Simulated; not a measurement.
# BaHCl: a trial structure relaxed, part 3 of 3

Aim: relax BaHCl from this start, AlClO type (Pmmn, No. 59), and see where it ends.

DFT PBE, scalar-relativistic, plane waves, PAW. The steps go on from the part before.

## (4) Coarse relaxation

Contents of input.yaml:

```yaml
crystal:
  lattice:
    - [4.8909067935, 0.0, 0.0]
    - [0.0, 4.8909067935, 0.0]
    - [0.0, 0.0, 6.821956242]
  atoms:
    - { symbol: Ba, position: [0.0, 0.5, 0.2850315456] }
    - { symbol: Ba, position: [0.5, 0.0, 0.7149684544] }
    - { symbol: H, position: [0.5, 0.5, 0.5] }
    - { symbol: H, position: [0.0, 0.0, 0.5] }
    - { symbol: Cl, position: [0.5, 0.5, 0.0] }
    - { symbol: Cl, position: [0.0, 0.0, 0.0] }
basis:
  ecutwfc: 420
kpoints:
  mp_grid: { grid: [4, 4, 4] }
hamiltonian:
  xc: pbe
scf:
  occupations: { method: gaussian, width: 0.1 }
  lower_state_search: "off"
output:
  forces: true
  stress: true
  eigenvalues: true
relax:
  adjacent_minimum: "off"
  f_tol: 0.04
  max_steps: 70
  cell: { stress_tol: 0.4 }
```

The run is started by

```bash
$ dft run input.yaml --threads 1 --pin off --max-ram 2560MiB --backend cpu --events-out ev --progress --plain --runs-dir out
```

Output, shortened:

```text
Warning: RAYON_NUM_THREADS=1 ignored (pool sized by the plan → 1); use --threads N
[...]
Pseudopotentials: kind: paw
Pseudopotential: Ba, paw, valence charge 10, recommended cutoff 420 eV (normal), Ba.paw
Pseudopotential: H, paw, valence charge 1, recommended cutoff 420 eV (normal), H.paw
Pseudopotential: Cl, paw, valence charge 7, recommended cutoff 420 eV (normal), Cl.paw
Functional definition: PBE
[...]
Crystal: 6 atoms, lattice volume = 163.188 Å³
[...]
  F+E_penalty+E_count = -14098.78409556 eV   max|allowed force component| = 2.209e-3 eV/Å   (the final SCF, on the basis selected at the relaxed cell)
  cell:  # Å, volume = 163.1878 Å³
    - [4.8909067935, 0.0, 0.0]
    - [0.0, 4.8909067935, 0.0]
    - [0.0, 0.0, 6.821956242]
  atoms:
    - { symbol: Ba, position: [0.0, 0.5, 0.2850315456] }
    - { symbol: Ba, position: [0.5, 0.0, 0.7149684544] }
    - { symbol: H, position: [0.5, 0.5, 0.5] }
    - { symbol: H, position: [0.0, 0.0, 0.5] }
    - { symbol: Cl, position: [0.5, 0.5, 0.0] }
    - { symbol: Cl, position: [0.0, 0.0, 0.0] }
```

Wall time 8.7 s (1 thread of Arm Neoverse V2, shared host); peak memory 0.41 GiB.

Step by step:

```csv
step,E - E(step 1) (eV/cell),largest force component (eV/Å),pressure (GPa),volume (Å³)
1,0.0000,0.0023,0.25,163.19
2,0.0000,0.0022,0.25,163.19
```

Step 1 is the start. Step 2 repeats the geometry before it on a plane-wave basis chosen anew for that cell, so its energy need not be comparable with the rows above.

|  | before | after | change |
| --- | --- | --- | --- |
| a (Å) | 4.891 | 4.891 | 0.0 % |
| b (Å) | 4.891 | 4.891 | 0.0 % |
| c (Å) | 6.822 | 6.822 | 0.0 % |
| volume (Å³/atom) | 27.20 | 27.20 | 0.0 % |
| shortest distance (Å) | 2.851 | 2.851 | 0.0 % |
| space group (0.01 Å) | P4/nmm | P4/nmm | same |

The run keeps the 16 symmetry operations of the start, so it could not have lowered the symmetry.

## (5) Relaxing cell and atoms

input.yaml, as its differences from that of step 4:

```diff
@@ -15,3 +15,3 @@
 kpoints:
-  mp_grid: { grid: [4, 4, 4] }
+  mp_grid: { grid: [6, 6, 4] }
 hamiltonian:
@@ -19,4 +19,3 @@
 scf:
-  occupations: { method: gaussian, width: 0.1 }
-  lower_state_search: "off"
+  occupations: { method: gaussian, width: 0.02 }
 output:
@@ -27,4 +26,4 @@
   adjacent_minimum: "off"
-  f_tol: 0.04
-  max_steps: 70
-  cell: { stress_tol: 0.4 }
+  f_tol: 0.01
+  max_steps: 80
+  cell: { stress_tol: 0.05 }
```

The run is started by

```bash
$ dft run input.yaml --threads 1 --pin off --max-ram 2560MiB --backend cpu --events-out ev --progress --plain --runs-dir out
```

Output:

```text
Warning: RAYON_NUM_THREADS=1 ignored (pool sized by the plan → 1); use --threads N
[... 10 set-up lines as earlier in the session ...]
Crystal: 6 atoms, lattice volume = 163.188 Å³
Basis set: ecut = 420 eV, 3187 PW (Γ), exchange–correlation on 72×72×96 points (8 copies of the dense FFT grid, shifted against one another)
Bands: 24, of which v1, the nominal top of the filled ones, is band 18 counted from 1 (17 counted from 0)
Symmetry: 16 space group operations
Space group: P4/nmm (ITA 129), of the structure as read, at distance tolerance 5.5e-5 Å
k-points: 30 of 144
[... 10 set-up lines as earlier in the session ...]
SCF iter   1: F=—  HF=-14098.782122 eV  |F-HF|=—  |Δ(HF+E_count)|=         —  Δρ=1.21e-3  dr2=5.87e-3  ethr=1.77e-3  ⟨swp⟩=10.9  Hψ=4732  notcnv=0  defer=1
preconditioner: auto → Resta (q_TF=auto, 2.121 Å⁻¹)  ε∞=2.9  [insulator: Δε(μ)=3.062 eV  Ē_g=11.924 eV  σ=0.020 eV  W_gap=1.00  n_scr=28 (ndim 8)  ℏωp=16.4 eV  f_vac=0.073  D(μ)=0.00/eV (n_scr^D=0)  ε∞_Penn≈2.9]
SCF iter   2: F=—  HF=-14098.782973 eV  |F-HF|=—  |Δ(HF+E_count)|=   8.51e-4  Δρ=6.58e-4  dr2=1.46e-3  ethr=1.63e-5  ⟨swp⟩=2.7  Hψ=1496  notcnv=0  defer=53
SCF iter   3: F=—  HF=-14098.783781 eV  |F-HF|=—  |Δ(HF+E_count)|=   8.08e-4  Δρ=2.68e-4  dr2=3.05e-4  ethr=4.06e-6  ⟨swp⟩=2.7  Hψ=1228  notcnv=0  defer=53
SCF iter   4: F=—  HF=-14098.784086 eV  |F-HF|=—  |Δ(HF+E_count)|=   3.05e-4  Δρ=9.51e-5  dr2=3.04e-5  ethr=8.48e-7  ⟨swp⟩=2.0  Hψ=1041  notcnv=0  defer=53
SCF iter   5: F=—  HF=-14098.784143 eV  |F-HF|=—  |Δ(HF+E_count)|=   5.74e-5  Δρ=1.87e-5  dr2=7.02e-7  ethr=8.45e-8  ⟨swp⟩=2.1  Hψ=1131  notcnv=0  defer=53
SCF iter   6: F=-14098.784147 eV  HF=-14098.784147 eV  |F-HF|=9.18e-8  |Δ(HF+E_count)|=   3.53e-6  Δρ=4.27e-6  dr2=5.75e-8  ethr=2.78e-10  ⟨swp⟩=10.7  Hψ=4084  notcnv=0
SCF 1 converged in 6 iterations: F = -14098.784147 eV  dr2 = 5.75e-8
relax step   1: F+E_penalty+E_count = -14098.78414687 eV  Δ(F+E_penalty+E_count) = +0.000e0 eV  max|allowed force component| = 2.413e-3 eV/Å  Δτ_max = 0.0000 Å  P = +0.247 GPa  Ω = 163.188 Å³  (6 SCF iters, dr2 threshold 1.00e-7 eV, accepted)
Crystal: 6 atoms, lattice volume = 164.810 Å³
Basis set: ecut = 420 eV, 3235 PW (Γ), exchange–correlation on 72×72×96 points (8 copies of the dense FFT grid, shifted against one another)
[... 2 set-up lines as earlier in the session ...]
iter 1 solved again at ethr=4.87e-6 eV; its pass at ethr=3.10e-3 eV (dr2=1.75e-3 eV) is discarded
SCF iter   1: F=—  HF=-14098.786961 eV  |F-HF|=—  |Δ(HF+E_count)|=         —  Δρ=6.71e-4  dr2=1.79e-3  ethr=4.87e-6  ⟨swp⟩=2.7  Hψ=4689  notcnv=0
preconditioner: auto → Resta (q_TF=auto, 2.117 Å⁻¹)  ε∞=2.9  [insulator: Δε(μ)=3.071 eV  Ē_g=11.923 eV  σ=0.020 eV  W_gap=1.00  n_scr=28 (ndim 8)  ℏωp=16.4 eV  f_vac=0.083  D(μ)=0.00/eV (n_scr^D=0)  ε∞_Penn≈2.9]
SCF iter   2: F=—  HF=-14098.786550 eV  |F-HF|=—  |Δ(HF+E_count)|=   4.11e-4  Δρ=2.89e-4  dr2=3.87e-4  ethr=4.87e-6  ⟨swp⟩=2.8  Hψ=1070  notcnv=0
SCF iter   3: F=—  HF=-14098.786483 eV  |F-HF|=—  |Δ(HF+E_count)|=   6.68e-5  Δρ=7.89e-5  dr2=2.59e-5  ethr=1.07e-6  ⟨swp⟩=2.6  Hψ=1066  notcnv=0
SCF iter   4: F=—  HF=-14098.786492 eV  |F-HF|=—  |Δ(HF+E_count)|=   9.08e-6  Δρ=2.58e-5  dr2=2.08e-6  ethr=7.20e-8  ⟨swp⟩=2.3  Hψ=1044  notcnv=0
SCF iter   5: F=-14098.786495 eV  HF=-14098.786495 eV  |F-HF|=3.73e-7  |Δ(HF+E_count)|=   2.58e-6  Δρ=6.47e-6  dr2=1.26e-7  ethr=1.06e-9  ⟨swp⟩=8.1  Hψ=3935  notcnv=0
SCF 2 converged in 5 iterations: F = -14098.786495 eV  dr2 = 1.26e-7
relax step   2: F+E_penalty+E_count = -14098.78649533 eV  Δ(F+E_penalty+E_count) = -2.348e-3 eV  max|allowed force component| = 1.605e-2 eV/Å  Δτ_max = 0.0048 Å  P = -0.029 GPa  Ω = 164.810 Å³  energy of the carried Pulay correction = -2.333e-4 eV  (5 SCF iters, dr2 threshold 3.82e-7 eV, accepted)
Crystal: 6 atoms, lattice volume = 164.591 Å³
iter 1 solved again at ethr=6.71e-7 eV; its pass at ethr=3.10e-3 eV (dr2=2.42e-4 eV) is discarded
SCF iter   1: F=—  HF=-14098.786627 eV  |F-HF|=—  |Δ(HF+E_count)|=         —  Δρ=3.18e-4  dr2=2.87e-4  ethr=6.71e-7  ⟨swp⟩=3.0  Hψ=4817  notcnv=0
preconditioner: auto → Resta (q_TF=auto, 2.118 Å⁻¹)  ε∞=2.9  [insulator: Δε(μ)=3.102 eV  Ē_g=11.892 eV  σ=0.020 eV  W_gap=1.00  n_scr=28 (ndim 8)  ℏωp=16.4 eV  f_vac=0.079  D(μ)=0.00/eV (n_scr^D=0)  ε∞_Penn≈2.9]
SCF iter   2: F=—  HF=-14098.786577 eV  |F-HF|=—  |Δ(HF+E_count)|=   4.91e-5  Δρ=1.51e-4  dr2=5.62e-5  ethr=6.71e-7  ⟨swp⟩=2.2  Hψ=1070  notcnv=0
SCF iter   3: F=—  HF=-14098.786575 eV  |F-HF|=—  |Δ(HF+E_count)|=   2.51e-6  Δρ=2.81e-5  dr2=1.21e-6  ethr=1.56e-7  ⟨swp⟩=2.0  Hψ=1134  notcnv=0
SCF iter   4: F=—  HF=-14098.786579 eV  |F-HF|=—  |Δ(HF+E_count)|=   3.76e-6  Δρ=5.36e-6  dr2=5.85e-8  ethr=3.36e-9  ⟨swp⟩=2.0  Hψ=1192  notcnv=0
SCF iter   5: F=-14098.786579 eV  HF=-14098.786579 eV  |F-HF|=2.17e-8  |Δ(HF+E_count)|=   1.05e-7  Δρ=1.64e-6  dr2=6.36e-9  ethr=4.47e-11  ⟨swp⟩=7.0  Hψ=3707  notcnv=0
SCF 3 converged in 5 iterations: F = -14098.786579 eV  dr2 = 6.36e-9
relax step   3: F+E_penalty+E_count = -14098.78657882 eV  Δ(F+E_penalty+E_count) = -8.349e-5 eV  max|allowed force component| = 2.591e-2 eV/Å  Δτ_max = 0.0079 Å  P = -0.039 GPa  Ω = 164.591 Å³  energy of the carried Pulay correction = -2.034e-4 eV  (5 SCF iters, dr2 threshold 1.61e-8 eV, accepted)
Crystal: 6 atoms, lattice volume = 164.547 Å³
iter 1 solved again at ethr=7.91e-8 eV; its pass at ethr=3.10e-3 eV (dr2=2.85e-5 eV) is discarded
SCF iter   1: F=—  HF=-14098.786697 eV  |F-HF|=—  |Δ(HF+E_count)|=         —  Δρ=1.22e-4  dr2=3.43e-5  ethr=7.91e-8  ⟨swp⟩=3.1  Hψ=4628  notcnv=0
preconditioner: auto → Resta (q_TF=auto, 2.118 Å⁻¹)  ε∞=2.9  [insulator: Δε(μ)=3.092 eV  Ē_g=11.905 eV  σ=0.020 eV  W_gap=1.00  n_scr=28 (ndim 8)  ℏωp=16.4 eV  f_vac=0.079  D(μ)=0.00/eV (n_scr^D=0)  ε∞_Penn≈2.9]
SCF iter   2: F=—  HF=-14098.786689 eV  |F-HF|=—  |Δ(HF+E_count)|=   7.57e-6  Δρ=6.33e-5  dr2=7.80e-6  ethr=7.91e-8  ⟨swp⟩=2.2  Hψ=1145  notcnv=0
SCF iter   3: F=—  HF=-14098.786690 eV  |F-HF|=—  |Δ(HF+E_count)|=   4.97e-7  Δρ=1.06e-5  dr2=1.93e-7  ethr=2.17e-8  ⟨swp⟩=2.0  Hψ=1129  notcnv=0
SCF iter   4: F=-14098.786690 eV  HF=-14098.786690 eV  |F-HF|=1.35e-8  |Δ(HF+E_count)|=   2.48e-7  Δρ=2.21e-6  dr2=1.20e-8  ethr=1.17e-10  ⟨swp⟩=6.9  Hψ=3535  notcnv=0
SCF 4 converged in 4 iterations: F = -14098.786690 eV  dr2 = 1.20e-8
relax step   4: F+E_penalty+E_count = -14098.78668991 eV  Δ(F+E_penalty+E_count) = -1.111e-4 eV  max|allowed force component| = 2.278e-3 eV/Å  Δτ_max = 0.0036 Å  P = -0.010 GPa  Ω = 164.547 Å³  energy of the carried Pulay correction = -1.970e-4 eV  (4 SCF iters, dr2 threshold 4.20e-8 eV, accepted)
[... 1 set-up line as earlier in the session ...]
iter 1 solved again at ethr=2.47e-6 eV; its pass at ethr=3.10e-3 eV (dr2=8.88e-4 eV) is discarded
SCF iter   1: F=—  HF=-14098.786678 eV  |F-HF|=—  |Δ(HF+E_count)|=         —  Δρ=4.80e-5  dr2=1.87e-7  ethr=2.47e-6  ⟨swp⟩=2.8  Hψ=6174  notcnv=0
eigensolver tolerance schedule: the retry pair's looser diagonalisation over-reported the residual by 4751.94 of it (diagonalisation noise at an unbounded share of the residual, at the tolerance the schedule requests for it); recorded, not acted on — ethr = c·dr2/N_el stays at c = 1.0e-1
preconditioner: auto → Resta (q_TF=auto, 2.118 Å⁻¹)  ε∞=2.9  [insulator: Δε(μ)=3.093 eV  Ē_g=11.904 eV  σ=0.020 eV  W_gap=1.00  n_scr=28 (ndim 8)  ℏωp=16.4 eV  f_vac=0.079  D(μ)=0.00/eV (n_scr^D=0)  ε∞_Penn≈2.9]
SCF iter   2: F=—  HF=-14098.786850 eV  |F-HF|=—  |Δ(HF+E_count)|=   1.72e-4  Δρ=2.42e-5  dr2=4.87e-8  ethr=5.19e-10  ⟨swp⟩=3.5  Hψ=1684  notcnv=0
SCF iter   3: F=—  HF=-14098.786898 eV  |F-HF|=—  |Δ(HF+E_count)|=   4.83e-5  Δρ=1.13e-5  dr2=8.34e-9  ethr=1.35e-10  ⟨swp⟩=2.0  Hψ=969  notcnv=0
SCF iter   4: F=—  HF=-14098.786911 eV  |F-HF|=—  |Δ(HF+E_count)|=   1.32e-5  Δρ=6.54e-7  dr2=6.19e-10  ethr=2.32e-11  ⟨swp⟩=2.0  Hψ=1140  notcnv=0
SCF iter   5: F=-14098.786911 eV  HF=-14098.786911 eV  |F-HF|=4.91e-11  |Δ(HF+E_count)|=   1.38e-8  Δρ=1.34e-7  dr2=4.34e-11  ethr=1.00e-12  ⟨swp⟩=3.4  Hψ=3019  notcnv=0
SCF 5 converged in 5 iterations: F = -14098.786911 eV  dr2 = 4.34e-11
relax step   5: F+E_penalty+E_count = -14098.78691132 eV  Δ(F+E_penalty+E_count) = -2.214e-4 eV  max|allowed force component| = 2.348e-3 eV/Å  Δτ_max = 0.0000 Å  P = -0.009 GPa  Ω = 164.547 Å³  stress off target by 1.81e-2 GPa  SCF on the basis re-selected at this cell (its energy is not comparable with the rows above)  (5 SCF iters)
basis re-selected at this cell: Δ(F+E_penalty+E_count) = -2.214e-4 eV, ΔP = +0.001 GPa vs the last step (what re-selecting the basis moved, of the pressure what is left beyond the Pulay correction that the steps carried, after the strain that the cell walked since its last selection, with what the two solves' SCF thresholds leave and, on support functions, any second-order correction that the steps lacked; it is no measure of the basis error at this ecutwfc). This SCF's stress stands 1.81e-2 GPa from its target on what of the cell is left free (relax.cell.stress_tol is 5.00e-2 GPa) and its largest allowed force component is 2.35e-3 eV/Å (relax.f_tol is 1.00e-2 eV/Å): within both
SCF converged after 5 iterations
Free energy (F): -14098.786911 eV
Harris-Foulkes:  -14098.786911 eV  (|F-HF|=4.91e-11)
Internal energy: -14098.786911 eV  (E = F + TS)
E sigma→0 (E₀):  -14098.786911 eV
Fermi energy:    5.338190 eV
--- Per-component energies (eV) ---
  E_band       = -191.944762
  E_kinetic    = 685.750372
  E_local      = -1323.587423  (includes V_loc(G=0)·N_el)
  E_nonlocal   = 172.963212
  E_hartree    = 439.719616
  E_xc         = -569.874095
  E_vxc        = -540.254455  (∫ρ·V_xc dr)
  E_paw        = -11770.949700  (= ΣΔE_a)
  E_vpaw       = -66.253585  (= ΣTr[D̂ρ^β])
  E_aug_tail   = -0.002020  (compensation charges beyond the density's cutoff)
  E_ewald      = -1732.806874
  E_smearing   = -0.000000  (= −TS)
  E_closure    = -0.000000  (closes the sum)
  Σ components = -14098.786911   (vs F -14098.786911, Δ=0.00e0)
--- Forces (eV/Å), atoms counted from 1 ---
  atom   1  Ba     0.00000000     0.00000000    -0.00234848
  atom   2  Ba     0.00000000     0.00000000     0.00234848
  atom   3  H      0.00000000     0.00000000    -0.00000000
  atom   4  H      0.00000000     0.00000000     0.00000000
  atom   5  Cl     0.00000000     0.00000000     0.00000000
  atom   6  Cl    -0.00000000     0.00000000     0.00000000
  max |Σ_I F_I| component: 6.78e-21 eV/Å
--- Stress (GPa, compression-positive) ---
       -0.004267       0.000000       0.000000
        0.000000      -0.004267       0.000000
        0.000000       0.000000      -0.018099
  P = ⅓ Tr σ = -0.0089 GPa (-0.089 kbar)
--- Band table (eV; the first three rows and the last of 30) ---
  k-point 0: bands = ["-22.4723", "-22.4407", "-10.6232", "-9.8881", "-7.6983", "-7.6983", "-7.6106", "-7.5631", "-7.5631", "-7.4399", "0.8188", "0.8188", "1.0449", "1.3506", "2.4038", "2.4038", "2.4254", "3.2840", "7.3195", "8.6634", "8.6634", "8.8382", "8.9023", "9.8475"]
  k-point 1: bands = ["-22.4687", "-22.4443", "-10.6223", "-9.8878", "-7.7157", "-7.6811", "-7.6811", "-7.5810", "-7.5810", "-7.3259", "0.8216", "0.8241", "0.8241", "1.2439", "2.3909", "2.3909", "2.7996", "3.5361", "7.1548", "8.5957", "8.5957", "8.9165", "8.9774", "9.1756"]
  k-point 2: bands = ["-22.4633", "-22.4497", "-10.6214", "-9.8875", "-7.7788", "-7.6524", "-7.6524", "-7.6103", "-7.6103", "-7.2537", "0.6545", "0.8294", "0.8294", "1.1530", "2.3780", "2.3780", "3.1474", "3.7918", "6.8845", "8.5561", "8.5561", "8.6057", "8.8668", "9.3676"]
  k-point 29: bands = ["-22.4453", "-22.4453", "-10.3679", "-10.3679", "-7.8306", "-7.8306", "-7.7204", "-7.7204", "-7.2975", "-7.2975", "0.6260", "0.6260", "1.5767", "1.5767", "2.5526", "2.5526", "3.2749", "3.2749", "6.9038", "6.9038", "9.9403", "9.9403", "9.9442", "9.9442"]
--- Relaxed structure (4 steps of the walk, 4 accepted, 1 SCFs on fresh bases) ---
  F+E_penalty+E_count = -14098.78691132 eV   max|allowed force component| = 2.348e-3 eV/Å   (the final SCF, on the basis selected at the relaxed cell)
  cell:  # Å, volume = 164.5469 Å³
    - [4.923375771761551, -1.0773264486396162e-35, 0.0]
    - [-1.0773264486396162e-35, 4.923375771761551, 0.0]
    - [0.0, 0.0, 6.788344140219517]
  atoms:
    - { symbol: Ba, position: [-3.0763881475970448e-37, 0.49999999999999994, 0.2849496940063001] }
    - { symbol: Ba, position: [0.49999999999999994, 3.717302345013099e-37, 0.7150503059936999] }
    - { symbol: H, position: [0.49999999999999994, 0.49999999999999994, 0.4999999999999999] }
    - { symbol: H, position: [4.9222210361552756e-36, 2.563656789664206e-37, 0.4999999999999999] }
    - { symbol: Cl, position: [0.49999999999999994, 0.49999999999999994, -4.238089033017688e-20] }
    - { symbol: Cl, position: [-1.8458328885582285e-36, -5.896410616227674e-37, -4.2380890330176904e-20] }
```

Wall time 32 s (1 thread of Arm Neoverse V2, shared host); peak memory 0.44 GiB.

Step by step:

```csv
step,energy from step 1 (eV/cell),largest force component (eV/Å),pressure (GPa),volume (Å³)
1,0.0000,0.0024,0.25,163.19
2,-0.0023,0.0161,-0.03,164.81
3,-0.0024,0.0259,-0.04,164.59
4,-0.0025,0.0023,-0.01,164.55
5,-0.0028,0.0023,-0.01,164.55
```

Step 1 is the start. Step 5 repeats the geometry before it on a plane-wave basis chosen anew for that cell, so its energy need not be comparable with the rows above.

|  | before | after | change |
| --- | --- | --- | --- |
| a (Å) | 4.891 | 4.923 | +0.7 % |
| b (Å) | 4.891 | 4.923 | +0.7 % |
| c (Å) | 6.822 | 6.788 | -0.5 % |
| volume (Å³/atom) | 27.20 | 27.42 | +0.8 % |
| shortest distance (Å) | 2.851 | 2.862 | +0.4 % |
| space group (0.01 Å) | P4/nmm | P4/nmm | same |

The run keeps the 16 symmetry operations of the start, so it could not have lowered the symmetry.

## (6) Results

What follows sums up all 3 parts. Changes of volume or cell count from the first structure of part 1.

Formation energies count from the elements, computed with the same settings in runs not shown here.

| quantity | value |
| --- | --- |
| cell | a = 4.923 Å, b = 4.923 Å, c = 6.788 Å, α = 90.00°, β = 90.00°, γ = 90.00° |
| space group | P4/nmm (No. 129) |
| volume | 27.42 Å³/atom |
| gap on the mesh | 3.09 eV |
| formation energy from the elements | -1.513 eV/atom |

The structure ended in another space group than at the start: Pmmn to P4/nmm. With -1.51 eV/atom it lies under the elements, which doesn't yet make it stable against other compounds of them.

The gaps are Kohn-Sham values of a semilocal functional, not quasiparticle or optical gaps. Such gaps usually fall short of the measured ones.
